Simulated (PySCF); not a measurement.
# C₃H₈GeS: NMR shifts and electronic excitations

Wanted: the NMR shifts and electronic excitations of C₃H₈GeS (`C=C[CH2][GeH2][SH]`), by calculation.

The runs use PySCF 2.14.0, with density-fitted response routines of our own; the level of theory stands in each step. All values are computed, except where a source is named. Atoms count from 0, in the outputs and in this text.

## (1) The molecule as given

13 atoms, charge 0, multiplicity 1; geometry from: GFN2-xTB, normal-mode sample at 1000 K. It lies 2.29 eV above the xTB minimum.

Bonds of the start (Å): C0–C1 1.35, C1–C2 1.51, C2–Ge3 2.18, Ge3–S4 2.15, C0–H5 1.09, C0–H6 1.30, C1–H7 1.16, C2–H8 1.15, C2–H9 1.11, Ge3–H10 1.49, Ge3–H11 1.73, S4–H12 1.60.

## (2) Chemical shifts: PBE0/pcSseg-1

What the job is given:

```
{"job": {"kind": "nmr", "xc": "PBE0", "basis": "pcSseg-1"}, "charge": 0, "multiplicity": 1}
C      2.537330    -0.591751     0.027273
C      1.468563     0.171406     0.360104
C      0.327689     0.326149    -0.615120
Ge    -1.504214     0.220786     0.564730
S     -3.412820     0.289574    -0.427791
H      3.388451    -0.798473     0.684436
H      2.484202    -1.184369    -1.125703
H      1.208624     0.925557     1.208763
H      0.562507     1.366956    -1.031566
H      0.412283    -0.319513    -1.511695
H     -1.488855     1.498804     1.336209
H     -1.932320    -0.921166     1.792219
H     -3.765393    -1.157369    -1.017472
```

Level: GIAO PBE0/pcSseg-1 NMR shielding, non-relativistic, gas phase.

Output:

```text
coarse grid: 49048 points
cycle   1  E = -2593.3389757104  dE = -6.594e-01  |g| = 9.206e-01  |ddm| = 3.192e+00
cycle   2  E = -2593.2984194695  dE =  4.056e-02  |g| = 9.916e-01  |ddm| = 1.207e+00
cycle   3  E = -2593.4219763412  dE = -1.236e-01  |g| = 9.240e-02  |ddm| = 7.788e-01
cycle   4  E = -2593.4233673541  dE = -1.391e-03  |g| = 3.667e-02  |ddm| = 1.218e-01
cycle   5  E = -2593.4237548293  dE = -3.875e-04  |g| = 9.179e-03  |ddm| = 4.026e-02
cycle   6  E = -2593.4237728173  dE = -1.799e-05  |g| = 3.607e-03  |ddm| = 9.898e-03
cycle   7  E = -2593.4237762205  dE = -3.403e-06  |g| = 9.449e-04  |ddm| = 3.579e-03
final grid: 101384 points
cycle   8  E = -2593.4238037744  dE =  3.056e-07  |g| = 1.448e-03  |ddm| = 2.740e-03
cycle   9  E = -2593.4238026473  dE =  1.127e-06  |g| = 2.481e-03  |ddm| = 3.745e-03
cycle  10  E = -2593.4238043514  dE = -1.704e-06  |g| = 2.391e-04  |ddm| = 2.286e-03
cycle  11  E = -2593.4238043661  dE = -1.471e-08  |g| = 2.926e-05  |ddm| = 2.222e-04
cycle  12  E = -2593.4238043663  dE = -1.705e-10  |g| = 3.798e-06  |ddm| = 2.617e-05
converged SCF energy = -2593.4238043663

GIAO shielding tensors (ppm)
atom      isotropic    diamagn.    paramagn.     s11        s22        s33       span
  0 C       54.337     254.125    -199.788    -43.103     84.600    121.513    164.615
  1 C       35.106     259.675    -224.568    -79.444     35.034    149.728    229.172
  2 C      120.800     249.714    -128.914     89.318    117.338    155.744     66.426
  3 Ge    1420.094    2754.525   -1334.430   1233.983   1439.968   1586.332    352.349
  4 S      476.359    1054.595    -578.236    307.549    400.662    720.867    413.318
  5 H       25.633      28.093      -2.460     22.825     24.363     29.710      6.885
  6 H       22.991      25.861      -2.870     21.035     21.448     26.491      5.455
  7 H       23.560      29.403      -5.843     20.269     21.410     29.001      8.732
  8 H       27.036      29.842      -2.806     23.376     27.241     30.491      7.116
  9 H       28.205      32.231      -4.026     25.581     27.453     31.582      6.000
 10 H       26.714      28.945      -2.231     19.922     22.789     37.432     17.510
 11 H       23.321      25.337      -2.016     16.467     21.219     32.277     15.810
 12 H       25.862      23.667       2.194     20.213     24.012     33.359     13.145
```

Wall time 19 s (1 thread, shared host).

The references, computed at this level on geometries of the same kind, shield at (ppm): 1H TMS 31.72, 13C TMS 186.9, 33S CS2 504, 73Ge GeMe4 1331. Their shielding less the atom's gives the shift. The references are single molecules in the gas phase. Each atom is listed at this fixed geometry, with no averaging over motion; a spectrum would average atoms that exchange fast.

```tsv
atoms	environment	σ (ppm)	δ (ppm)
C1	alkene CH	35.1	151.8
C0	terminal =CH2 carbon	54.3	132.6
C2	allylic sp3 CH2 bonded to Ge	120.8	66.1
H6	hydrogen on a terminal =CH2 carbon	22.99	8.73
H11	hydrogen on a germanium bonded to C, S	23.32	8.40
H7	hydrogen on an alkene CH	23.56	8.16
H5	hydrogen on a terminal =CH2 carbon	25.63	6.08
H12	hydrogen on a sulfur bonded to Ge	25.86	5.86
H10	hydrogen on a germanium bonded to C, S	26.71	5.00
H8	hydrogen on an allylic sp3 CH2 bonded to Ge	27.04	4.68
H9	hydrogen on an allylic sp3 CH2 bonded to Ge	28.21	3.51
Ge3	germanium bonded to C, S, 2 H	1420	-89
S4	sulfur bonded to Ge, H	476	27
```

Charges from the same density, by scheme (e):

```tsv
atoms	Mulliken	IAO	Hirshfeld	ESP fit
C0	-0.22	-0.29	-0.10	-0.54
C1	-0.21	-0.12	-0.05	0.07
C2	-0.46	-0.43	-0.13	-0.33
Ge3	0.29	0.48	0.29	0.26
S4	-0.34	-0.30	-0.17	-0.38
```

Mayer bond orders: C0–C1 1.91, C1–C2 0.99, C2–Ge3 0.88, Ge3–S4 1.03.

## (3) Ultraviolet spectrum: CAM-B3LYP/def2-SVPD

Settings changed since step 2:

```diff
@@ -1,2 +1,2 @@
-{"job": {"kind": "nmr", "xc": "PBE0", "basis": "pcSseg-1"}, "charge": 0, "multiplicity": 1}
+{"job": {"kind": "uv", "xc": "CAM-B3LYP", "basis": "def2-SVPD", "nstates": 5, "ntriplets": 2}, "charge": 0, "multiplicity": 1}
 C      2.537330    -0.591751     0.027273
```

With the program's defaults for keys left out, this is: TDDFT CAM-B3LYP/def2-SVPD, vertical, gas phase, core orbitals frozen in the response.

Output:

```text
coarse grid: 49048 points
cycle   1  E = -2593.7656170743  dE = -6.393e-01  |g| = 4.956e-01  |ddm| = 4.433e+00
cycle   2  E = -2593.7781821668  dE = -1.257e-02  |g| = 5.044e-01  |ddm| = 1.150e+00
cycle   3  E = -2593.8182304343  dE = -4.005e-02  |g| = 2.912e-02  |ddm| = 5.644e-01
cycle   4  E = -2593.8184154684  dE = -1.850e-04  |g| = 1.963e-02  |ddm| = 8.011e-02
cycle   5  E = -2593.8185235934  dE = -1.081e-04  |g| = 5.394e-03  |ddm| = 3.090e-02
cycle   6  E = -2593.8185314145  dE = -7.821e-06  |g| = 2.106e-03  |ddm| = 9.694e-03
final grid: 101384 points
cycle   7  E = -2593.8185269408  dE =  3.967e-07  |g| = 2.596e-03  |ddm| = 6.837e-03
cycle   8  E = -2593.8185255239  dE =  1.417e-06  |g| = 3.523e-03  |ddm| = 6.884e-03
cycle   9  E = -2593.8185286768  dE = -3.153e-06  |g| = 1.702e-04  |ddm| = 3.971e-03
cycle  10  E = -2593.8185286847  dE = -7.876e-09  |g| = 2.762e-05  |ddm| = 2.324e-04
cycle  11  E = -2593.8185286854  dE = -7.153e-10  |g| = 1.335e-05  |ddm| = 1.189e-04
converged SCF energy = -2593.8185286854

Static polarisability (au): isotropic 104.925, principal 83.280 91.987 139.507

Singlet excitations
state   eV       nm        f      main configurations
  1   4.4416    279.1   0.00064   H->L 0.70, H-1->L 0.21
  2   5.5017    225.4   0.12392   H->L+1 0.81, H-1->L+1 0.11
  3   5.8213    213.0   0.01069   H-1->L 0.43, H-2->L 0.26, H->L 0.12
  4   6.1071    203.0   0.08514   H-1->L+1 0.45, H-2->L 0.24, H->L+2 0.09
  5   6.3333    195.8   0.22870   H->L+2 0.53, H-1->L+1 0.23

Triplet excitations (Tamm-Dancoff, eV): 3.8626 3.9178
```

Wall time 34 s (1 thread, shared host).

Frontier orbitals and where they lie:

```tsv
orbital	eV	atoms
HOMO−3	-10.77	Ge3 22 %, S4 20 %, C2 20 %
HOMO−2	-9.70	S4 36 %, Ge3 18 %, C2 10 %
HOMO−1	-8.84	S4 32 %, C0 23 %, C1 21 %
HOMO	-8.29	S4 46 %, C0 12 %, C2 10 %
LUMO	-0.23	S4 40 %, H12 30 %, Ge3 14 %
LUMO+1	0.16	Ge3 23 %, S4 22 %, C2 15 %
LUMO+2	0.85	C1 24 %, C0 23 %, C2 10 %
```

With each of the 5 states as a Gaussian band of 0.4 eV half-width at 1/e, the curve within the window shown has maxima at 198 nm (ε 12,000) L/(mol cm). Beyond the last state computed it falls off for lack of states. The curve at chosen wavelengths:

```csv
nm,ε (L/mol/cm)
187,5896
192,9999
198,12202
203,10985
209,8248
214,6758
219,6200
225,5768
230,4974
236,3538
241,2319
246,1353
252,622
257,300
263,122
268,63
273,40
279,31
284,27
290,22
295,18
300,14
306,10
311,7
317,4
322,3
```

Further results of this job:

```tsv
property	computed
dipole moment (D)	1.41
polarisability (Å³)	15.55
HOMO–LUMO gap (eV)	8.06
−ε(HOMO) (eV)	8.29
```

## (4) Results

| quantity | value |
| --- | --- |
| 13C shifts against TMS (PBE0/pcSseg-1) | 151.8, 132.6, 66.1 ppm |
| 1H shifts against TMS (PBE0/pcSseg-1) | 8.73, 8.40, 8.16, 6.08, 5.86, 5.00, 4.68, 3.51 ppm |
| 73Ge shifts against GeMe4 (PBE0/pcSseg-1) | -89 ppm |
| 33S shifts against CS2 (PBE0/pcSseg-1) | 27 ppm |
| lowest singlet (CAM-B3LYP/def2-SVPD) | 4.44 eV (279 nm), f = 0.001 |
| brightest single state of those computed | state 5, 6.33 eV, f = 0.229 |
| lowest triplet | 3.86 eV |

What this shows: Shifts at one fixed geometry are not the observed spectrum, which averages over the motion. At PBE0/pcSseg-1: Shielding is most anisotropic at S4 (span 413 ppm, paramagnetic term -578 ppm). The lowest singlet, at 4.44 eV, is HOMO→LUMO 0.70, HOMO−1→LUMO 0.21 and is dark; of the 5 states computed, the strongest absorption comes from state 5 at 6.33 eV (the last computed, so partners may be missing). The lowest triplet lies 0.58 eV below the lowest singlet (triplets in Tamm-Dancoff, singlets in full TDDFT). Spin-orbit coupling is left out, which matters for shieldings and couplings at and beside the heavy atoms.
